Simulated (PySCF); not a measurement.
# CH₇ClSi₂: core binding energies at several levels of theory

How much do the core binding energies of CH₇ClSi₂ (`C[Si@@H]([SiH3])Cl`) depend on the level of theory, and what does each level cost?

The runs use PySCF 2.14.0, with density-fitted response routines of our own; the level of theory stands in each step. All values are computed, except where a source is named. Atoms count from 0, in the outputs and in this text.

### Step 1. Starting geometry

11 atoms, charge 0, multiplicity 1; geometry from: GFN2-xTB. The atoms were then displaced at random by about 0.01 Å, so the start is not that level's minimum.

Bonds of the start (Å): C0–Si1 1.91, Si1–Si2 2.30, Si1–Cl3 2.04, C0–H4 1.06, C0–H5 1.07, C0–H6 1.10, Si1–H7 1.47, Si2–H8 1.49, Si2–H9 1.46, Si2–H10 1.47.

### Step 2. Optimising the geometry at PBE0-D3(BJ)/def2-SVP

The job: settings as JSON, then the geometry in Å.

```
{"job": {"xc": "PBE0", "basis": "def2-SVP", "d3": "d3bj", "grid": 1, "shake": 0.01, "kind": "geom"}, "charge": 0, "multiplicity": 1}
C     -1.522230    -0.832010    -0.044550
Si    -0.404280     0.711170    -0.080430
Si     1.806220     0.146420     0.232050
Cl    -0.627250     1.614320    -1.898880
H     -1.496990    -1.318810     0.900610
H     -1.265180    -1.521970    -0.815460
H     -2.570710    -0.536360    -0.225580
H     -0.915400     1.690570     0.885760
H      2.000910    -0.478290     1.570710
H      2.319630    -0.804770    -0.748810
H      2.713390     1.303890     0.208930
```

Started as:

```bash
OMP_NUM_THREADS=1 python probes_run.py task.json out
```

This one command runs all jobs of the session in turn.

The program printed:

```text
step   0  E = -1080.75251237  max force = 0.034982
step   1  E = -1080.75758577  max force = 0.007293
step   2  E = -1080.75793574  max force = 0.003309
step   3  E = -1080.75802880  max force = 0.000605
step   4  E = -1080.75803722  max force = 0.000466
step   5  E = -1080.75804090  max force = 0.000703
step   6  E = -1080.75803877  max force = 0.000514
step   7  E = -1080.75803882  max force = 0.000180
step   8  E = -1080.75804045  max force = 0.000135
optimisation converged
```

Wall time 21 s (1 thread of Intel Xeon 6975P-C, shared host); peak memory 0.43 GiB.

Step by step:

```tsv
step	energy from step 0 (eV)	largest force component (eV/Å)
0	0.0000	1.7988
1	-0.1381	0.3750
2	-0.1476	0.1702
3	-0.1501	0.0311
4	-0.1503	0.0240
5	-0.1504	0.0361
6	-0.1504	0.0264
7	-0.1504	0.0093
8	-0.1504	0.0069
```

Distances of close pairs at the start and the end, largest changes first:

```tsv
bond	before (Å)	after (Å)	change (Å)
Si1–Cl3	2.043	2.088	+0.046
Si1–Si2	2.303	2.343	+0.040
C0–H4	1.063	1.102	+0.038
Si2–H9	1.460	1.496	+0.036
C0–Si1	1.906	1.871	-0.035
C0–H5	1.066	1.100	+0.034
Si1–H7	1.468	1.494	+0.026
Si2–H10	1.471	1.494	+0.023
```

The next job starts from the end point, and lists it.

```tsv
at the end point	value
point group (found at 0.08 Å tolerance)	C1
rotational constants (GHz, main isotopes)	3.760, 2.166, 1.524
dipole moment (D)	1.86
```

### Step 3. X-ray photoelectron lines: SCAN, X2C

The job: settings as JSON, then the geometry in Å.

```
{"job": {"kind": "xps"}, "charge": 0, "multiplicity": 1}
C     -3.004469    -0.388285    -0.295670
Si    -1.836770     1.073736    -0.294927
Si     0.389767     0.447094     0.076976
Cl    -1.875955     1.967285    -2.181959
H     -3.002465    -0.877107     0.691669
H     -2.698859    -1.126976    -1.051661
H     -4.031561    -0.063558    -0.521774
H     -2.285182     2.100386     0.693415
H      0.536678    -0.214808     1.411959
H      0.799769    -0.521979    -0.985803
H      1.286103     1.641000     0.023784
```

Level: delta-SCF UKS SCAN, pcX-2 on the ionised atom, pcseg-1 elsewhere, spin-free X2C.

The program printed:

```text
ground state, core basis on atom 0 (C), 134 functions
  cycle   1  E = -1083.87009004  |g| = 4.30e-01
  cycle   2  E = -1083.83348561  |g| = 5.56e-01
  cycle   3  E = -1083.91943100  |g| = 3.98e-02
  cycle   4  E = -1083.91987061  |g| = 1.73e-02
  cycle   5  E = -1083.91996515  |g| = 5.34e-03
  cycle   6  E = -1083.91997521  |g| = 2.18e-03
  cycle   7  E = -1083.91997352  |g| = 3.07e-04
  E(ground) = -1083.98827738 Eh
hole in C 1s of atom 0
  cycle   1  E = -1072.67177645  |g| = 1.50e+00
  cycle   2  E = -1072.06018868  |g| = 1.75e+00
  cycle   3  E = -1073.19465463  |g| = 3.23e-01
  cycle   4  E = -1073.23202619  |g| = 1.31e-01
  cycle   5  E = -1073.24221053  |g| = 4.26e-02
  cycle   6  E = -1073.24327143  |g| = 7.90e-03
  cycle   7  E = -1073.24331503  |g| = 3.50e-03
  cycle   8  E = -1073.24332583  |g| = 8.32e-04
  cycle   9  E = -1073.24332705  |g| = 3.89e-04
  E(ion) = -1073.30983414 Eh   <S^2> = 0.7672   hole on atom = 1.000   binding energy = 290.575 eV
ground state, core basis on atom 1 (Si), 145 functions
  cycle   1  E = -1084.01654289  |g| = 2.87e-01
  cycle   2  E = -1084.01652992  |g| = 3.98e-02
  cycle   3  E = -1084.01637954  |g| = 3.91e-02
  cycle   4  E = -1084.01674121  |g| = 7.77e-03
  cycle   5  E = -1084.01675812  |g| = 7.75e-04
  cycle   6  E = -1084.01675708  |g| = 1.05e-04
  E(ground) = -1084.04365433 Eh
hole in Si 1s of atom 1
  cycle   1  E = -1015.05599684  |g| = 4.35e+00
  cycle   2  E = -1014.80973613  |g| = 2.31e+00
  cycle   3  E = -1015.41930867  |g| = 1.00e+00
  cycle   4  E = -1016.04789160  |g| = 3.59e-01
  cycle   5  E = -1016.12368073  |g| = 9.10e-02
  cycle   6  E = -1016.12797307  |g| = 4.57e-02
  cycle   7  E = -1016.12939872  |g| = 1.08e-02
  cycle   8  E = -1016.12945681  |g| = 3.88e-03
  cycle   9  E = -1016.12946627  |g| = 1.17e-03
  cycle  10  E = -1016.12946713  |g| = 3.09e-04
  E(ion) = -1016.16201893 Eh   <S^2> = 0.7525   hole on atom = 1.000   binding energy = 1847.153 eV
hole in Si 2p of atom 1
  cycle   1  E = -1079.71545123  |g| = 1.24e+00
  cycle   2  E = -1079.30529516  |g| = 1.33e+00
  cycle   3  E = -1079.95708952  |g| = 3.74e-01
  cycle   4  E = -1080.04539325  |g| = 1.11e-01
  cycle   5  E = -1080.05217586  |g| = 4.03e-02
  cycle   6  E = -1080.05340633  |g| = 8.45e-03
  cycle   7  E = -1080.05343763  |g| = 4.42e-03
  cycle   8  E = -1080.05344796  |g| = 8.75e-04
  cycle   9  E = -1080.05345017  |g| = 3.34e-04
  E(ion) = -1080.08980887 Eh   <S^2> = 0.7520   hole on atom = 1.002   binding energy = 107.590 eV
  2p3/2 = 107.315 eV   2p1/2 = 107.943 eV
ground state, core basis on atom 2 (Si), 145 functions
  cycle   1  E = -1084.01130883  |g| = 2.86e-01
  cycle   2  E = -1084.01139476  |g| = 3.21e-02
  cycle   3  E = -1084.01135903  |g| = 2.52e-02
  cycle   4  E = -1084.01151334  |g| = 6.40e-03
  cycle   5  E = -1084.01152639  |g| = 4.86e-04
  E(ground) = -1084.03801572 Eh
hole in Si 1s of atom 2
  cycle   1  E = -1015.08378822  |g| = 4.35e+00
  cycle   2  E = -1015.23242797  |g| = 2.09e+00
  cycle   3  E = -1015.84379428  |g| = 6.75e-01
  cycle   4  E = -1016.10742454  |g| = 2.55e-01
  cycle   5  E = -1016.14777299  |g| = 7.59e-02
  cycle   6  E = -1016.15083938  |g| = 2.65e-02
  cycle   7  E = -1016.15125714  |g| = 6.07e-03
  cycle   8  E = -1016.15127671  |g| = 2.88e-03
  cycle   9  E = -1016.15128171  |g| = 8.06e-04
  cycle  10  E = -1016.15128230  |g| = 1.79e-04
  E(ion) = -1016.18549280 Eh   <S^2> = 0.7526   hole on atom = 1.000   binding energy = 1846.361 eV
hole in Si 2p of atom 2
  cycle   1  E = -1079.74152202  |g| = 1.23e+00
  cycle   2  E = -1079.63033191  |g| = 1.06e+00
  cycle   3  E = -1080.03665471  |g| = 2.23e-01
  cycle   4  E = -1080.06748570  |g| = 9.21e-02
  cycle   5  E = -1080.07234786  |g| = 2.89e-02
  cycle   6  E = -1080.07290552  |g| = 5.65e-03
  cycle   7  E = -1080.07292460  |g| = 2.47e-03
  cycle   8  E = -1080.07292680  |g| = 7.72e-04
  cycle   9  E = -1080.07292704  |g| = 3.61e-04
  E(ion) = -1080.11110633 Eh   <S^2> = 0.7530   hole on atom = 1.002   binding energy = 106.857 eV
  2p3/2 = 106.653 eV   2p1/2 = 107.276 eV
ground state, core basis on atom 3 (Cl), 145 functions
  cycle   1  E = -1084.10567124  |g| = 4.85e-01
  cycle   2  E = -1084.10582522  |g| = 4.63e-02
  cycle   3  E = -1084.10576966  |g| = 3.77e-02
  cycle   4  E = -1084.10611244  |g| = 9.29e-03
  cycle   5  E = -1084.10613451  |g| = 1.98e-03
  cycle   6  E = -1084.10613334  |g| = 3.50e-04
  E(ground) = -1084.15773477 Eh
hole in Cl 1s of atom 3
  cycle   1  E = -978.91405424  |g| = 5.47e+00
  cycle   2  E = -979.47211506  |g| = 2.12e+00
  cycle   3  E = -979.95849762  |g| = 6.57e-01
  cycle   4  E = -980.13786766  |g| = 2.03e-01
  cycle   5  E = -980.15965622  |g| = 7.57e-02
  cycle   6  E = -980.16244318  |g| = 2.61e-02
  cycle   7  E = -980.16276691  |g| = 7.71e-03
  cycle   8  E = -980.16281021  |g| = 1.59e-03
  cycle   9  E = -980.16281303  |g| = 2.64e-04
  E(ion) = -980.22227744 Eh   <S^2> = 0.7520   hole on atom = 1.000   binding energy = 2828.228 eV
hole in Cl 2p of atom 3
  cycle   1  E = -1076.04981307  |g| = 1.70e+00
  cycle   2  E = -1076.10363610  |g| = 1.22e+00
  cycle   3  E = -1076.49142511  |g| = 2.00e-01
  cycle   4  E = -1076.51094281  |g| = 1.05e-01
  cycle   5  E = -1076.51767661  |g| = 3.31e-02
  cycle   6  E = -1076.51822278  |g| = 9.14e-03
  cycle   7  E = -1076.51827868  |g| = 2.19e-03
  cycle   8  E = -1076.51828226  |g| = 6.48e-04
  cycle   9  E = -1076.51828222  |g| = 1.15e-04
  E(ion) = -1076.57884965 Eh   <S^2> = 0.7519   hole on atom = 1.001   binding energy = 206.232 eV
  2p3/2 = 205.646 eV   2p1/2 = 207.300 eV
```

It took 19 s on 1 thread of Intel Xeon 6975P-C, shared host; peak memory 0.52 GiB.

The holes in one table. −ε is the ground-state orbital energy:

```tsv
hole	stands for	environment	ΔSCF (eV; 2p as the shell's mean)	−ε (eV)	⟨S²⟩
C1s on C0	C0	methyl carbon bonded to Si	290.58	273.7	0.767
Si1s on Si1	Si1	silicon bonded to C, Cl, Si, H	1847.15	1794.3	0.753
Si2p on Si1	Si1	silicon bonded to C, Cl, Si, H	107.52	97.1	0.752
Si1s on Si2	Si2	silicon bonded to Si, 3 H	1846.36	1793.4	0.753
Si2p on Si2	Si2	silicon bonded to Si, 3 H	106.86	96.3	0.753
Cl1s on Cl3	Cl3	chlorine bonded to Si	2828.23	2763.4	0.752
Cl2p on Cl3	Cl3	chlorine bonded to Si	206.20	193.2	0.752
```

With the spin-orbit splitting: Si1 2p3/2 107.32, 2p1/2 107.94 eV; Si2 2p3/2 106.65, 2p1/2 107.28 eV; Cl3 2p3/2 205.65, 2p1/2 207.30 eV. The table gives each 2p level as the mean over the whole 2p shell (two parts 2p3/2, one part 2p1/2), which differs a little from the single hole in the log.

### Step 4. X-ray photoelectron lines: B3LYP, X2C

Same as in step 3 but for these lines:

```diff
@@ -1,2 +1,2 @@
-{"job": {"kind": "xps"}, "charge": 0, "multiplicity": 1}
+{"job": {"kind": "xps", "xc": "B3LYP"}, "charge": 0, "multiplicity": 1}
 C     -3.004469    -0.388285    -0.295670
```

With the program's defaults for keys left out, this is: delta-SCF UKS B3LYP, pcX-2 on the ionised atom, pcseg-1 elsewhere, spin-free X2C.

The program printed:

```text
ground state, core basis on atom 0 (C), 134 functions
  cycle   1  E = -1083.92219385  |g| = 4.00e-01
  cycle   2  E = -1083.90268156  |g| = 4.76e-01
  cycle   3  E = -1083.96589105  |g| = 2.17e-02
  cycle   4  E = -1083.96601965  |g| = 1.13e-02
  cycle   5  E = -1083.96606096  |g| = 2.79e-03
  cycle   6  E = -1083.96606308  |g| = 6.39e-04
  cycle   7  E = -1083.96606288  |g| = 8.73e-05
  E(ground) = -1083.96556196 Eh
hole in C 1s of atom 0
  cycle   1  E = -1072.72173640  |g| = 1.51e+00
  cycle   2  E = -1072.24758629  |g| = 1.69e+00
  cycle   3  E = -1073.25629375  |g| = 2.57e-01
  cycle   4  E = -1073.28202113  |g| = 7.67e-02
  cycle   5  E = -1073.28545518  |g| = 2.30e-02
  cycle   6  E = -1073.28578758  |g| = 3.41e-03
  cycle   7  E = -1073.28579773  |g| = 1.25e-03
  cycle   8  E = -1073.28579919  |g| = 4.25e-04
  E(ion) = -1073.28519487 Eh   <S^2> = 0.7597   hole on atom = 1.000   binding energy = 290.628 eV
ground state, core basis on atom 1 (Si), 145 functions
  cycle   1  E = -1084.03444422  |g| = 1.64e-01
  cycle   2  E = -1084.03449115  |g| = 3.76e-02
  cycle   3  E = -1084.03453002  |g| = 2.53e-02
  cycle   4  E = -1084.03466469  |g| = 4.38e-03
  cycle   5  E = -1084.03467094  |g| = 4.39e-04
  E(ground) = -1084.03415255 Eh
hole in Si 1s of atom 1
  cycle   1  E = -1015.11288508  |g| = 4.39e+00
  cycle   2  E = -1015.14492267  |g| = 2.18e+00
  cycle   3  E = -1015.76005625  |g| = 8.37e-01
  cycle   4  E = -1016.14608617  |g| = 3.08e-01
  cycle   5  E = -1016.20292642  |g| = 5.97e-02
  cycle   6  E = -1016.20488845  |g| = 2.34e-02
  cycle   7  E = -1016.20522684  |g| = 5.48e-03
  cycle   8  E = -1016.20524430  |g| = 1.11e-03
  cycle   9  E = -1016.20524408  |g| = 2.76e-04
  E(ion) = -1016.20471752 Eh   <S^2> = 0.7519   hole on atom = 1.000   binding energy = 1845.733 eV
hole in Si 2p of atom 1
  cycle   1  E = -1079.74214716  |g| = 1.23e+00
  cycle   2  E = -1079.53257281  |g| = 1.19e+00
  cycle   3  E = -1080.02871161  |g| = 2.89e-01
  cycle   4  E = -1080.07971993  |g| = 8.05e-02
  cycle   5  E = -1080.08342329  |g| = 2.47e-02
  cycle   6  E = -1080.08384162  |g| = 4.03e-03
  cycle   7  E = -1080.08385002  |g| = 1.17e-03
  cycle   8  E = -1080.08385110  |g| = 4.22e-04
  E(ion) = -1080.08339907 Eh   <S^2> = 0.7525   hole on atom = 1.002   binding energy = 107.505 eV
  2p3/2 = 107.229 eV   2p1/2 = 107.853 eV
ground state, core basis on atom 2 (Si), 145 functions
  cycle   1  E = -1084.03000553  |g| = 1.63e-01
  cycle   2  E = -1084.03009138  |g| = 3.07e-02
  cycle   3  E = -1084.03012644  |g| = 1.77e-02
  cycle   4  E = -1084.03018235  |g| = 3.70e-03
  cycle   5  E = -1084.03018417  |g| = 3.55e-04
  E(ground) = -1084.02947305 Eh
hole in Si 1s of atom 2
  cycle   1  E = -1015.14080469  |g| = 4.39e+00
  cycle   2  E = -1015.51026585  |g| = 1.99e+00
  cycle   3  E = -1016.07153812  |g| = 5.30e-01
  cycle   4  E = -1016.20365595  |g| = 1.94e-01
  cycle   5  E = -1016.22693526  |g| = 4.86e-02
  cycle   6  E = -1016.22826126  |g| = 8.09e-03
  cycle   7  E = -1016.22830294  |g| = 1.79e-03
  cycle   8  E = -1016.22830601  |g| = 2.69e-04
  E(ion) = -1016.22762797 Eh   <S^2> = 0.7519   hole on atom = 1.000   binding energy = 1844.982 eV
hole in Si 2p of atom 2
  cycle   1  E = -1079.76842254  |g| = 1.22e+00
  cycle   2  E = -1079.78897192  |g| = 9.65e-01
  cycle   3  E = -1080.08959189  |g| = 1.42e-01
  cycle   4  E = -1080.10084649  |g| = 6.77e-02
  cycle   5  E = -1080.10353731  |g| = 1.80e-02
  cycle   6  E = -1080.10373867  |g| = 1.71e-03
  cycle   7  E = -1080.10374072  |g| = 6.54e-04
  cycle   8  E = -1080.10374226  |g| = 2.02e-04
  E(ion) = -1080.10307965 Eh   <S^2> = 0.7524   hole on atom = 1.002   binding energy = 106.843 eV
  2p3/2 = 106.639 eV   2p1/2 = 107.258 eV
ground state, core basis on atom 3 (Cl), 145 functions
  cycle   1  E = -1084.15057012  |g| = 2.63e-01
  cycle   2  E = -1084.15074535  |g| = 3.97e-02
  cycle   3  E = -1084.15079787  |g| = 2.26e-02
  cycle   4  E = -1084.15089670  |g| = 4.40e-03
  cycle   5  E = -1084.15089879  |g| = 6.27e-04
  cycle   6  E = -1084.15090021  |g| = 1.03e-04
  E(ground) = -1084.15036315 Eh
hole in Cl 1s of atom 3
  cycle   1  E = -979.05274493  |g| = 5.52e+00
  cycle   2  E = -979.69115926  |g| = 2.08e+00
  cycle   3  E = -980.18716415  |g| = 5.57e-01
  cycle   4  E = -980.29286499  |g| = 1.56e-01
  cycle   5  E = -980.30431936  |g| = 4.80e-02
  cycle   6  E = -980.30551678  |g| = 6.95e-03
  cycle   7  E = -980.30554389  |g| = 1.91e-03
  cycle   8  E = -980.30554654  |g| = 1.18e-04
  E(ion) = -980.30492477 Eh   <S^2> = 0.7512   hole on atom = 1.000   binding energy = 2825.778 eV
hole in Cl 2p of atom 3
  cycle   1  E = -1076.11891075  |g| = 1.66e+00
  cycle   2  E = -1076.24890250  |g| = 1.16e+00
  cycle   3  E = -1076.57657319  |g| = 1.22e-01
  cycle   4  E = -1076.58272093  |g| = 7.19e-02
  cycle   5  E = -1076.58566372  |g| = 1.80e-02
  cycle   6  E = -1076.58583115  |g| = 2.36e-03
  cycle   7  E = -1076.58583453  |g| = 5.10e-04
  cycle   8  E = -1076.58583584  |g| = 2.27e-04
  E(ion) = -1076.58530390 Eh   <S^2> = 0.7520   hole on atom = 1.001   binding energy = 205.856 eV
  2p3/2 = 205.211 eV   2p1/2 = 206.861 eV
```

Run time: 25 s. Hardware: 1 thread of Intel Xeon 6975P-C, shared host; peak memory 0.55 GiB.

Binding energies by hole, beside the orbital energy of the ground state; the difference holds orbital relaxation and, for a density functional, its self-interaction error:

```tsv
hole	stands for	environment	ΔSCF (eV; 2p as the shell's mean)	−ε (eV)	⟨S²⟩
C1s on C0	C0	methyl carbon bonded to Si	290.63	277.1	0.760
Si1s on Si1	Si1	silicon bonded to C, Cl, Si, H	1845.73	1803.8	0.752
Si2p on Si1	Si1	silicon bonded to C, Cl, Si, H	107.44	99.6	0.753
Si1s on Si2	Si2	silicon bonded to Si, 3 H	1844.98	1802.9	0.752
Si2p on Si2	Si2	silicon bonded to Si, 3 H	106.85	98.9	0.752
Cl1s on Cl3	Cl3	chlorine bonded to Si	2825.78	2771.7	0.751
Cl2p on Cl3	Cl3	chlorine bonded to Si	205.76	195.9	0.752
```

With the spin-orbit splitting: Si1 2p3/2 107.23, 2p1/2 107.85 eV; Si2 2p3/2 106.64, 2p1/2 107.26 eV; Cl3 2p3/2 205.21, 2p1/2 206.86 eV. The table gives each 2p level as the mean over the whole 2p shell (two parts 2p3/2, one part 2p1/2), which differs a little from the single hole in the log.

(Part 1 of 4 ends here.)
